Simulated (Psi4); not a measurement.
# GaF (SMILES [F][Ga]): PBE0/aug-cc-pVQZ (density fitting, sweep point 3)

What is the vertical singlet–triplet gap of GaF at PBE0/aug-cc-pVQZ (density fitting, sweep point 3)? 

Program for the calculation: Psi4 1.11.

## (1) The system as given

The species is GaF (2 atoms), meant as a singlet with charge 0. As SMILES, `[F][Ga]`. Geometry: a GFN2-xTB relaxation, a rough one for these elements and not checked as a minimum.

Bond lengths: F1–Ga2 1.799 Å.

## (2) The energy at PBE0/aug-cc-pVQZ (density fitting, sweep point 3)

Input file calc.in:

```
memory 1.6 GB

molecule m {
  0 1
  F      0.000000     0.000000     0.000000
  Ga     0.000000     0.000000     1.799150
  units angstrom
  symmetry c1
}

set {
  basis                aug-cc-pVQZ
  puream               true
  scf_type             df
  dft_radial_points    99
  dft_spherical_points 590
}

energy_value, wavefunction = energy("pbe0", return_wfn=True)
print_variables()
```

Run with:

```console
$ psi4 -n 1 calc.in calc.out
```

calc.out:

```text
[...]
  Running in c1 symmetry.
[...]
  Nuclear repulsion =   82.061218784942895
[...]
  Multiplicity = 1
[...]
  Nalpha       = 20
  Nbeta        = 20
[...]
    Number of basis functions: 173
[...]
   @DF-RKS iter   1: -2022.97376045983174   -2.30820e+00   1.51136e-02 DIIS/ADIIS
[...]
   @DF-RKS iter   9: -2024.49148433987421   -5.19742e-08   3.56109e-07 DIIS
[...]
    Orbital Energies [Eh]
    ---------------------
    Doubly Occupied:
       1A   -372.917212     2A    -46.059728     3A    -40.772834
       4A    -40.772834     5A    -40.769967     6A    -24.700877
       7A     -5.568469     8A     -3.835885     9A     -3.835885
      10A     -3.828008    11A     -1.139052    12A     -0.864498
      13A     -0.864498    14A     -0.858837    15A     -0.858837
      16A     -0.854214    17A     -0.453218    18A     -0.385697
      19A     -0.385697    20A     -0.289030
[...]
  @DF-RKS Final Energy: -2024.49148433987421
   => Energetics <=
    Nuclear Repulsion Energy =             82.0612187849428949
    One-Electron Energy =               -2987.9885340617520342
    Two-Electron Energy =                 945.7502407659459323
    DFT Exchange-Correlation Energy =     -64.3144098290108985
    Empirical Dispersion Energy =           0.0000000000000000
    VV10 Nonlocal Energy =                  0.0000000000000000
    Total Energy =                      -2024.4914843398742050
[...]
 Multipole Moments:
 ------------------------------------------------------------------------------------
     Multipole            Electronic (a.u.)      Nuclear  (a.u.)        Total (a.u.)
 ------------------------------------------------------------------------------------
 L = 1.  Multiply by 2.5417464519 to convert [e a0] to [Debye]
 Dipole X            :          0.0000000            0.0000000            0.0000000
 Dipole Y            :          0.0000000            0.0000000            0.0000000
 Dipole Z            :          2.1495660           -1.2134090            0.9361570
 Magnitude           :                                                    0.9361570
[...]
```

Run time: 11 s. Hardware: 1 thread of AMD EPYC 9R45 (Zen 5), shared host; peak memory 1.2 GiB.

## (3) The triplet

Input file fga.in:

```
memory 1.6 GB

molecule mol {
  0 3
  F      0.000000     0.000000     0.000000
  Ga     0.000000     0.000000     1.799150
  units angstrom
  symmetry c1
}

set {
  basis                aug-cc-pVQZ
  reference            uks
  puream               true
  scf_type             df
  dft_radial_points    99
  dft_spherical_points 590
  maxiter              150
}

energy_value, wavefunction = energy('pbe0', return_wfn=True)
```

Run with:

```console
$ psi4 -n 1 fga.in fga.out
```

fga.out:

```text
[...]
  Running in c1 symmetry.
[...]
  Nuclear repulsion =   82.061218784942895
[...]
  Multiplicity = 3
[...]
  Nalpha       = 21
  Nbeta        = 19
[...]
    Number of basis functions: 173
[...]
   @DF-UKS iter   1: -2022.75581011002009   -2.09025e+00   1.51876e-02 ADIIS/DIIS
[...]
   @DF-UKS iter  10: -2024.35085583006207   -2.41930e-07   5.15300e-07 DIIS
[...]
   @S^2 Observed:                2.002914600E+00
[...]
    Orbital Energies [Eh]
    ---------------------
    Alpha Occupied:
       1A   -372.962193     2A    -46.102468     3A    -40.816700
       4A    -40.814547     5A    -40.813850     6A    -24.746500
       7A     -5.614851     8A     -3.885595     9A     -3.877283
      10A     -3.877061    11A     -1.181701    12A     -0.911220
      13A     -0.910527    14A     -0.908849    15A     -0.903113
      16A     -0.900984    17A     -0.501886    18A     -0.423141
      19A     -0.420050    20A     -0.358292    21A     -0.159685
    Alpha Virtual:
      22A     -0.089436    23A     -0.017283    24A     -0.002242
      25A      0.013654    26A      0.016894    27A      0.030683
[...]
  @DF-UKS Final Energy: -2024.35085583006207
   => Energetics <=
    Nuclear Repulsion Energy =             82.0612187849428949
    One-Electron Energy =               -2986.2435338016971400
    Two-Electron Energy =                 944.1250520089989777
    DFT Exchange-Correlation Energy =     -64.2935928223066639
    Empirical Dispersion Energy =           0.0000000000000000
    VV10 Nonlocal Energy =                  0.0000000000000000
    Total Energy =                      -2024.3508558300620734
[...]
 Multipole Moments:
 ------------------------------------------------------------------------------------
     Multipole            Electronic (a.u.)      Nuclear  (a.u.)        Total (a.u.)
 ------------------------------------------------------------------------------------
 L = 1.  Multiply by 2.5417464519 to convert [e a0] to [Debye]
 Dipole X            :          0.0000000            0.0000000            0.0000000
 Dipole Y            :         -0.0000000            0.0000000           -0.0000000
 Dipole Z            :          2.1074601           -1.2134090            0.8940511
 Magnitude           :                                                    0.8940511
[...]
```

It took 18 s on 1 thread of AMD EPYC 9R45 (Zen 5), shared host; peak memory 1.2 GiB.

## (4) Summary of results

Level: PBE0/aug-cc-pVQZ (density fitting, sweep point 3).

| quantity | value |
| --- | --- |
| singlet: total energy | -2024.49148 Eh |
| singlet: dipole moment | 2.38 D |
| singlet: HOMO energy | -7.86 eV |
| singlet: LUMO energy | -1.50 eV |
| singlet: HOMO–LUMO gap | 6.37 eV |
| triplet: total energy | -2024.35086 Eh |
| triplet: dipole moment | 2.27 D |
| triplet: HOMO energy (highest over α and β) | -4.35 eV |
| triplet: ⟨S²⟩ | 2.003 |
| vertical energy of the triplet above the singlet | 3.827 eV |

**Reading.** At this shape the triplet lies 3.83 eV (369 kJ/mol) above the singlet.
